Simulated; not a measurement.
# triplet BBrCl2: levels of theory compared

We compute a comparison of 6 runs (UHF/STO-3G, UHSE06/cc-pVDZ, UB3LYP/6-31G*, RPA@PBE/cc-pVDZ, UMP2/cc-pVDZ, UCCSD(T)/cc-pVDZ) of triplet BBrCl2. 

The results are computed with an electronic-structure code.

62 further runs of the same task are left out: 1 that didn't finish, 61 set aside as unsound or not needed.

## (1) The structure to begin with

BBrCl2 has 4 atoms, charge 0, and is taken as a triplet. SMILES of the parent species: `ClB(Cl)Br`. Geometry: relaxed at PBE0-D4/def2-TZVP. That shape belongs to the parent species and isn't relaxed for this state.

Bond lengths: Cl1–B2 1.735 Å, B2–Cl3 1.735 Å, B2–Br4 1.901 Å. Angles: Cl1–B2–Cl3 120.1°, Cl1–B2–Br4 119.9°, Cl3–B2–Br4 119.9°.

## (2) A single-point energy at UHF/STO-3G (run 1)

Contents of job.yaml:

```yaml
basis:
  gaussian: {orbitals: STO-3G}
crystal:
  periodic: [false, false, false]
  atoms:
    - symbol: Cl
      position_ang: [0.582100, 0.666000, 1.510800]
    - symbol: B
      position_ang: [0.037200, -0.038100, 0.022100]
    - symbol: Cl
      position_ang: [0.444300, -1.679200, -0.365600]
    - symbol: Br
      position_ang: [-1.008100, 0.991100, -1.187600]
output: {orbitals: {seedname: orbitals}}
hamiltonian: {xc: hf}
magnetization: {spin_polarized: true, initial_magnetization: 2}
accuracy: high
```

On the command line:

```console
$ dft run job.yaml --threads 1 --pin off --max-ram 3480MiB --events-out events.jsonl --progress --plain --runs-dir runs
```

The program printed:

```text
Warning: RAYON_NUM_THREADS=1 ignored (pool sized by the plan → 1); use --threads N
Functional definition: HF
  name "HF"
  exchange = exact_x
  correlation = 0
680 factors; integrals over basis functions are off by at most 1.3e-8 eV
mean field evaluation 1: about -94642.9748 eV, gradient 1.1e1 eV
mean field evaluation 2: about -94643.0882 eV, gradient 1.1e1 eV
mean field evaluation 4: about -94644.3628 eV, gradient 1.0e0 eV
mean field evaluation 8: about -94644.3907 eV, gradient 1.4e-2 eV
mean field evaluation 16: about -94644.2857 eV, gradient 2.3e-1 eV
mean field evaluation 32: about -94644.3516 eV, gradient 1.9e-1 eV
mean field -94644.39070515 eV, -3478.1172061423 hartree, gradient 5.2e-8 eV, S^2 2.011065; 2 other end points of the search recorded, 0 dependent functions left out
reference -94644.39070515 eV, -3478.1172061423 hartree; 38, 36 occupied and 3, 5 virtual orbitals, 680 factors
Total energy: -94644.39070515 eV, -3478.1172061423 hartree
```

Wall time 1.6 s (1 thread of Arm Neoverse V1, shared host); peak memory 0.14 GiB.

## (3) A single-point energy at UHSE06/cc-pVDZ (run 2)

Contents of job.yaml:

```yaml
crystal:
  periodic: [false, false, false]
  atoms:
    - {symbol: Cl, position_ang: [0.582100, 0.666000, 1.510800]}
    - {symbol: B, position_ang: [0.037200, -0.038100, 0.022100]}
    - {symbol: Cl, position_ang: [0.444300, -1.679200, -0.365600]}
    - {symbol: Br, position_ang: [-1.008100, 0.991100, -1.187600]}
basis:
  gaussian:
    orbitals: cc-pVDZ
output: {orbitals: {seedname: orbitals}}
magnetization:
  spin_polarized: true
  initial_magnetization: 2
accuracy: high
hamiltonian:
  xc: hse06
```

On the command line:

```console
$ dft run job.yaml --threads 1 --pin off --max-ram 3480MiB --events-out events.jsonl --progress --plain --runs-dir runs
```

The program printed:

```text
Warning: RAYON_NUM_THREADS=1 ignored (pool sized by the plan → 1); use --threads N
Functional definition: HSE06
  name "HSE06"
  parameter a = 0.25
  parameter omega = 0.11/bohr
  exchange = pbe_x - a*pbe_x_sr(omega) + a*exact_x_sr(omega)
  correlation = pbe_c
1640 factors; integrals over basis functions are off by at most 4.6e-9 eV
87 factors; integrals over basis functions are off by at most 1.0e-9 eV
mean field evaluation 1: about -95745.9286 eV, gradient 1.7e1 eV
mean field evaluation 2: about -95742.0150 eV, gradient 2.9e1 eV
mean field evaluation 4: about -95747.6574 eV, gradient 4.0e0 eV
mean field evaluation 8: about -95747.9215 eV, gradient 2.8e-1 eV
mean field evaluation 16: about -95747.9221 eV, gradient 8.8e-5 eV
mean field evaluation 32: about -95747.9221 eV, gradient 6.6e-8 eV
mean field -95747.92210801 eV, -3518.6712371968 hartree, gradient 6.6e-8 eV, S^2 2.007067; 5 other end points of the search recorded, 0 dependent functions left out
reference -95747.92211060 eV, -3518.6712372919 hartree; 38, 36 occupied and 39, 41 virtual orbitals, 1640 factors
Total energy: -95747.92211060 eV, -3518.6712372919 hartree
```

Run time: 31 s. Hardware: 1 thread of Arm Neoverse V1, shared host; peak memory 0.5 GiB.

Runs 3 to 4 aren't shown in full; the table further down has their settings and results.

## (4) The energy at UMP2/cc-pVDZ (run 5)

Contents of run.yaml:

```yaml
crystal:
  periodic: [false, false, false]
  atoms:
    - {symbol: Cl, position_ang: [0.582100, 0.666000, 1.510800]}
    - {symbol: B, position_ang: [0.037200, -0.038100, 0.022100]}
    - {symbol: Cl, position_ang: [0.444300, -1.679200, -0.365600]}
    - {symbol: Br, position_ang: [-1.008100, 0.991100, -1.187600]}
basis:
  gaussian: {orbitals: cc-pVDZ}
magnetization: {spin_polarized: true, initial_magnetization: 2}
correlation: {method: mp2, frozen_orbitals: {B: 1, Br: 9, Cl: 5}}
accuracy: high
```

On the command line:

```console
$ dft run run.yaml --threads 1 --pin off --max-ram 3480MiB --events-out events.jsonl --progress --plain --runs-dir runs
```

The program printed:

```text
Warning: RAYON_NUM_THREADS=1 ignored (pool sized by the plan → 1); use --threads N
[... 4 set-up lines as earlier in the session ...]
1640 factors; integrals over basis functions are off by at most 4.6e-9 eV
mean field evaluation 1: about -95673.4014 eV, gradient 1.1e1 eV
mean field evaluation 2: about -95673.4959 eV, gradient 1.1e1 eV
mean field evaluation 4: about -95674.7496 eV, gradient 2.7e0 eV
mean field evaluation 8: about -95675.0213 eV, gradient 4.0e-1 eV
mean field evaluation 16: about -95675.0305 eV, gradient 5.4e-7 eV
mean field evaluation 32: about -95674.8340 eV, gradient 3.9e0 eV
mean field evaluation 64: about -95675.0224 eV, gradient 1.0e-1 eV
mean field evaluation 96: about -95674.8697 eV, gradient 7.3e-2 eV
mean field -95675.03052261 eV, -3515.9925208411 hartree, gradient 2.6e-8 eV, S^2 2.019812; 8 other end points of the search recorded, 0 dependent functions left out
20 core orbitals not correlated: weight in the atoms' cores, before any rotation towards them, 1.000 or more for the frozen orbitals, at most 0.000 for the correlated occupied ones
reference -95675.03052261 eV, -3515.9925208411 hartree; 18, 16 occupied and 39, 41 virtual orbitals, 1640 factors
second order -12.50018216 eV of doubles, -0.00000000 eV of singles
Total energy: -95687.53070477 eV, -3516.4518940626 hartree
```

Run time: 21 s. Hardware: 1 thread of Arm Neoverse V1, shared host; peak memory 0.46 GiB.

## (5) The energy at UCCSD(T)/cc-pVDZ (run 6)

Contents of input.yaml:

```yaml
crystal:
  periodic: [false, false, false]
  atoms:
    - {symbol: Cl, position_ang: [0.582100, 0.666000, 1.510800]}
    - {symbol: B, position_ang: [0.037200, -0.038100, 0.022100]}
    - {symbol: Cl, position_ang: [0.444300, -1.679200, -0.365600]}
    - {symbol: Br, position_ang: [-1.008100, 0.991100, -1.187600]}
basis:
  gaussian: {orbitals: cc-pVDZ}
accuracy: high
magnetization: {spin_polarized: true, initial_magnetization: 2}
correlation: {method: ccsd_t, frozen_orbitals: {B: 1, Br: 9, Cl: 5}}
scf: {omitted_lower_state_checks: [cluster_reference, increment]}
```

On the command line:

```console
$ dft run input.yaml --threads 1 --pin off --max-ram 3480MiB --events-out events.jsonl --progress --plain --runs-dir runs
```

The program printed:

```text
Warning: RAYON_NUM_THREADS=1 ignored (pool sized by the plan → 1); use --threads N
[... 15 lines left out ...]
20 core orbitals not correlated: weight in the atoms' cores, before any rotation towards them, 1.000 or more for the frozen orbitals, at most 0.000 for the correlated occupied ones
[... 35 lines left out ...]
Total energy: -95689.04359566 eV, -3516.5074917772 hartree
Checks for a lower state left out: cluster_reference, increment
```

Run time: 69 s. Hardware: 1 thread of Arm Neoverse V1, shared host; peak memory 0.54 GiB.

## (6) Overview of the runs

| run | level | frozen core orbitals | energy (Eh) | ⟨S²⟩ | wall time |
| --- | --- | --- | --- | --- | --- |
| 1 | UHF/STO-3G | – | -3478.117206 | 2.011 | 1.6 s |
| 2 | UHSE06/cc-pVDZ | – | -3518.671237 | 2.007 | 31 s |
| 3 | UB3LYP/6-31G* (spherical functions) | – | -3519.037315 | 2.006 | 25 s |
| 4 | RPA@PBE/cc-pVDZ | 20 | -3516.726557 | 2.003 | 37 s |
| 5 | UMP2/cc-pVDZ | 20 | -3516.451894 | 2.020 | 21 s |
| 6 | UCCSD(T)/cc-pVDZ | 20 | -3516.507492 | 2.020 | 69 s |

## (7) Results

| quantity | value |
| --- | --- |
| run 6: total energy | -3516.50749 Eh |
| run 6: correlation energy (20 core orbitals frozen) | -515.0 mEh |
| run 6: (T) correction | -14.19 mEh |
| run 6: ⟨S²⟩ of the reference determinant | 2.020 |
| run 6: T1 diagnostic | 0.038 |

In words: Totals of different functionals can't be ranked against each other. In run 1 the basis is minimal, so the values are rough. All runs together took 3.1 min, the longest 69 s.
